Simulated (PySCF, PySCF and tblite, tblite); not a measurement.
# C8H8O: conformers and averaged spectra, part 4 of 4

PySCF and tblite. Atoms count from 0.

### Step 11. Shieldings, conformer 3: HF/cc-pVDZ

Job settings and geometry (Å):

```
{"job": {"xc": "HF", "basis": "cc-pVDZ", "kind": "nmr", "pop": false}, "charge": 0, "multiplicity": 1}
C      2.291980     1.176870     2.475294
C      1.714591     0.559505     1.612330
C      1.079712    -0.167041     0.624557
C      0.052706    -0.381554    -0.190116
C     -1.237111     0.007120    -0.670825
C     -1.803326    -0.615635    -1.710876
C     -1.901511     1.145897     0.058107
C      1.196796    -1.316867    -0.340777
O      2.014899    -1.195862    -1.472497
H      2.784918     1.728090     3.230447
H     -1.307064    -1.428766    -2.222044
H     -2.774029    -0.330094    -2.091199
H     -1.268129     2.033826     0.023878
H     -2.866791     1.383484    -0.388000
H     -2.052886     0.881753     1.106202
H      1.124299    -2.342573     0.033752
H      2.943945    -1.126121    -1.219102
```

The log of the run:

```text
final grid: 143848 points
cycle   1  E = -382.1773038407  dE =  2.574e+00  |g| = 6.655e-01  |ddm| = 7.565e+00
cycle   2  E = -382.2923681836  dE = -1.151e-01  |g| = 3.254e-01  |ddm| = 1.804e+00
cycle   3  E = -382.3146764123  dE = -2.231e-02  |g| = 9.762e-02  |ddm| = 6.972e-01
cycle   4  E = -382.3175801384  dE = -2.904e-03  |g| = 2.761e-02  |ddm| = 2.836e-01
cycle   5  E = -382.3177895912  dE = -2.095e-04  |g| = 8.592e-03  |ddm| = 5.991e-02
cycle   6  E = -382.3178160033  dE = -2.641e-05  |g| = 2.487e-03  |ddm| = 2.088e-02
cycle   7  E = -382.3178196824  dE = -3.679e-06  |g| = 9.669e-04  |ddm| = 8.364e-03
cycle   8  E = -382.3178205640  dE = -8.816e-07  |g| = 5.534e-04  |ddm| = 3.317e-03
cycle   9  E = -382.3178208616  dE = -2.976e-07  |g| = 2.553e-04  |ddm| = 1.982e-03
cycle  10  E = -382.3178209670  dE = -1.054e-07  |g| = 1.214e-04  |ddm| = 1.293e-03
cycle  11  E = -382.3178209916  dE = -2.460e-08  |g| = 4.357e-05  |ddm| = 7.123e-04
cycle  12  E = -382.3178209948  dE = -3.161e-09  |g| = 1.851e-05  |ddm| = 2.257e-04
cycle  13  E = -382.3178209953  dE = -5.141e-10  |g| = 9.084e-06  |ddm| = 8.398e-05
converged SCF energy = -382.3178209953

GIAO shielding tensors (ppm)
atom      isotropic    diamagn.    paramagn.     s11        s22        s33       span
  0 C       99.960     274.530    -174.571     62.657     65.762    171.460    108.803
  1 C      146.188     239.011     -92.822     43.345     52.650    342.571    299.226
  2 C       85.346     256.915    -171.569    -43.357     98.176    201.218    244.575
  3 C       63.772     252.929    -189.157    -76.534     84.619    183.232    259.767
  4 C       69.834     255.992    -186.158    -53.803     79.496    183.809    237.613
  5 C       76.453     253.128    -176.674    -35.761     94.885    170.236    205.997
  6 C      182.455     243.377     -60.923    167.503    178.271    201.589     34.086
  7 C      161.746     247.546     -85.800    121.251    130.052    233.934    112.683
  8 O      292.367     384.248     -91.881    261.595    276.952    338.555     76.960
  9 H       27.706      35.298      -7.592     24.541     24.886     33.690      9.149
 10 H       26.374      32.096      -5.722     23.688     24.094     31.340      7.651
 11 H       26.270      29.784      -3.515     23.534     24.798     30.477      6.944
 12 H       29.827      30.087      -0.261     25.560     29.214     34.707      9.147
 13 H       30.180      28.846       1.335     25.569     29.013     35.960     10.391
 14 H       30.026      29.771       0.255     26.080     29.012     34.987      8.907
 15 H       28.013      31.749      -3.736     22.067     26.962     35.010     12.943
 16 H       30.762      30.972      -0.210     22.443     27.302     42.542     20.098
```

It took 9.6 s on 1 thread of Arm Neoverse V1, shared host.

Key values: HOMO -8.46 eV, LUMO 2.12 eV; dipole 1.22 D.

### Step 12. The ensemble: properties at HF/cc-pVDZ

Job settings and geometry (Å):

```
{"job": {"study": "conf", "smiles": "C#CC1=C(C(=C)C)[C@H]1O", "search": {"seed": 6059, "n_embed": 90, "ff_keep": 18, "window": 2.5, "nmax": 10, "temps": [100, 150, 200, 298.15, 400], "t_ref": 298.15, "order": 0.0005, "w0": 100.0}, "level": {"nmr": {"xc": "HF", "basis": "cc-pVDZ"}, "alter": {"geometry": "GFN1-xTB"}, "change": "HF/cc-pVDZ; GFN1-xTB geometries", "top": 4}, "kind": "conf"}, "charge": 0, "multiplicity": 1}
C      3.078223     1.713009    -1.046688
C      2.248842     0.989935    -0.547998
C      1.335547     0.138594     0.042032
C      0.079890    -0.259088     0.247788
C     -1.314913    -0.063797    -0.011756
C     -2.232195    -0.927174     0.439844
C     -1.675753     1.158347    -0.815815
C      1.133964    -1.090140     0.881149
O      1.457857    -2.354158     0.377418
H      3.792408     2.353154    -1.490620
H     -1.955222    -1.799928     1.014951
H     -3.287561    -0.795324     0.246430
H     -1.180909     1.127505    -1.788077
H     -2.752728     1.219396    -0.969487
H     -1.341595     2.059007    -0.297919
H      1.313628    -1.068555     1.954594
H      1.293519    -2.388753    -0.573158
```

The log of the run:

```text
conformer  sym    E(xTB)   E(DFT)   G(298.15 K)  weight  dipole/D
    1     C1      0.000    0.000    0.000   0.8052    2.329
    2     C1      0.424    1.805    1.782   0.0398    2.198
    3     C1      0.926    1.154    0.976   0.1550    1.216

mean shielding (ppm) by class
class atoms           100 K      150 K      200 K   298.15 K      400 K
  0 C  0             98.234     98.277     98.336     98.428     98.473
  1 C  1            146.725    146.712    146.692    146.658    146.638
  2 C  2             80.063      80.21     80.442     80.914     81.281
  3 C  3             61.182     61.253     61.361     61.571     61.727
  4 C  4             69.544     69.553     69.567     69.599     69.627
  5 C  5             77.459     77.428     77.375      77.25     77.138
  6 C  6            182.436    182.436    182.435    182.429    182.422
  7 C  7            160.686    160.715     160.76    160.847    160.912
  8 O  8            277.437    277.834    278.424    279.509    280.246
  9 H  9             27.591     27.593     27.597     27.603     27.606
 10 H  10            26.439     26.437     26.431     26.415     26.399
 11 H  11            26.322     26.321     26.319     26.316     26.315
 12 H  12,13,14      30.036     30.035     30.035     30.035     30.036
 13 H  15            28.043     28.043     28.042      28.04     28.039
 14 H  16            32.592     32.542     32.466     32.318      32.21
```

Run time: 29 s. Hardware: 1 thread of Arm Neoverse V1, shared host. This counts the runs that the step sums up.

Against the first level, at 298 K (shieldings, ppm; largest changes first):

```csv
atoms,PBE0/pcSseg-1,HF/cc-pVDZ,change
C1,109.6,146.7,+37.1
C7,130.2,160.8,+30.6
O8,252.8,279.5,+26.7
C4,46.7,69.6,+22.9
C0,76.0,98.4,+22.4
C5,55.2,77.2,+22.1
C6,163.1,182.4,+19.3
C3,42.4,61.6,+19.1
C2,64.9,80.9,+16.0
H16,31.53,32.32,+0.79
```

Weights: from PBE0/pcSseg-1 energies 1: 74 %, 2: 5 %, 3: 21 %, 4: 0 %; from HF/cc-pVDZ energies 1: 81 %, 2: 4 %, 3: 16 % (with a dispersion term where the level has one and the same thermal terms, so they don't follow from the SCF energies alone). Times: 2.1 min and 29 s.

### Step 13. Results

The summary covers parts 1 to 4.

```
                           quantity                                                    value
                         conformers      4; the first in weight is no. 1 (C1), 74 % at 298 K
            root-mean-square dipole                                                   2.10 D
averaged 13C shifts (PBE0/pcSseg-1)  144.5, 140.2, 131.7, 122.0, 110.9, 77.3, 56.7, 23.8 ppm
 averaged 1H shifts (PBE0/pcSseg-1)                   5.95, 5.92, 4.29, 4.23, 2.20, 0.19 ppm
```

At 298 K conformer 1 holds 74 % of the ensemble (98 % at 100 K, 64 % at 400 K). Among conformers over 5 %, H16 differs by 1.81 ppm, while the average moves by 0.45 ppm from 100 to 400 K. Protons on O, N, S or Se exchange and bind to solvent, so their values hold for the lone molecule only. Between PBE0/pcSseg-1 and HF/cc-pVDZ, C1 changes most, by 37.1 ppm of raw shielding (the geometries differ too); the energies behind both averages, dispersion terms included where typed, rank the same conformer first.
